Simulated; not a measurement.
# Zn2CdTe3: the cost of one run

Computed with an electronic-structure code (DFT PBE, scalar-relativistic, plane waves, PAW, unless a step's input says otherwise).

## 1. The structure to begin with

The structure is trigonal, space group P3m1 (No. 156). Conventional cell: a = 4.199 Å, b = 4.199 Å, c = 10.285 Å, α = 90.00°, β = 90.00°, γ = 120.00°. Zn (site symmetry 3m) is surrounded by 4 Te at 2.57 Å. Cd (site symmetry 3m) has 4 Te at 2.57 Å as nearest neighbours. Te (site symmetry 3m) is surrounded by 3 Zn at 2.57 Å and 1 Cd at 2.57 Å. Te (site symmetry 3m) has 4 Zn at 2.57 Å as nearest neighbours. Te (site symmetry 3m) has 3 Cd at 2.57 Å and 1 Zn at 2.57 Å as nearest neighbours.

Structure file:

```
Zn Cd Te
1.0
     4.19869    0.00000    0.00000
    -2.09935    3.63617    0.00000
     0.00000    0.00000   10.28465
Zn Cd Te
2 1 3
Direct
  0.33333 0.66667 0.66667
  0.66667 0.33333 0.33333
  0.00000 0.00000 0.00000
  0.00000 0.00000 0.75000
  0.33333 0.66667 0.41667
  0.66667 0.33333 0.08333
```

The start is an ordering of an alloy on its end members' structure types: elements ordered on the sites of the CdTe type, Zn/Cd on Cd (P3m1, No. 156).

## 2. The guess as it stands, on a coarse mesh

File input.yaml:

```yaml
crystal:
  lattice:
    - [4.19869087, 0.0, 0.0]
    - [-2.09934544, 3.63617296, 0.0]
    - [0.0, 0.0, 10.28465023]
  atoms:
    - { symbol: Zn, position: [0.33333333, 0.66666667, 0.66666667] }
    - { symbol: Zn, position: [0.66666667, 0.33333333, 0.33333333] }
    - { symbol: Cd, position: [0.0, 0.0, 0.0] }
    - { symbol: Te, position: [0.0, 0.0, 0.75] }
    - { symbol: Te, position: [0.33333333, 0.66666667, 0.41666667] }
    - { symbol: Te, position: [0.66666667, 0.33333333, 0.08333333] }
basis:
  ecutwfc: 420
kpoints:
  mp_grid: { grid: [6, 6, 2] }
hamiltonian:
  xc: pbe
scf:
  occupations: { method: gaussian, width: 0.1 }
  lower_state_search: "off"
output:
  forces: true
  stress: true
  eigenvalues: true
```

Launch:

```console
$ dft run input.yaml --threads 1 --pin off --max-ram 2560MiB --backend cpu --events-out ev --progress --plain --runs-dir out
```

Q: Estimate wall time and peak memory on 1 thread of Intel Xeon Platinum 8259CL at 2.50GHz (Skylake/Cascade Lake), shared host.

About 9.7 s, with a peak of 0.49 GiB.
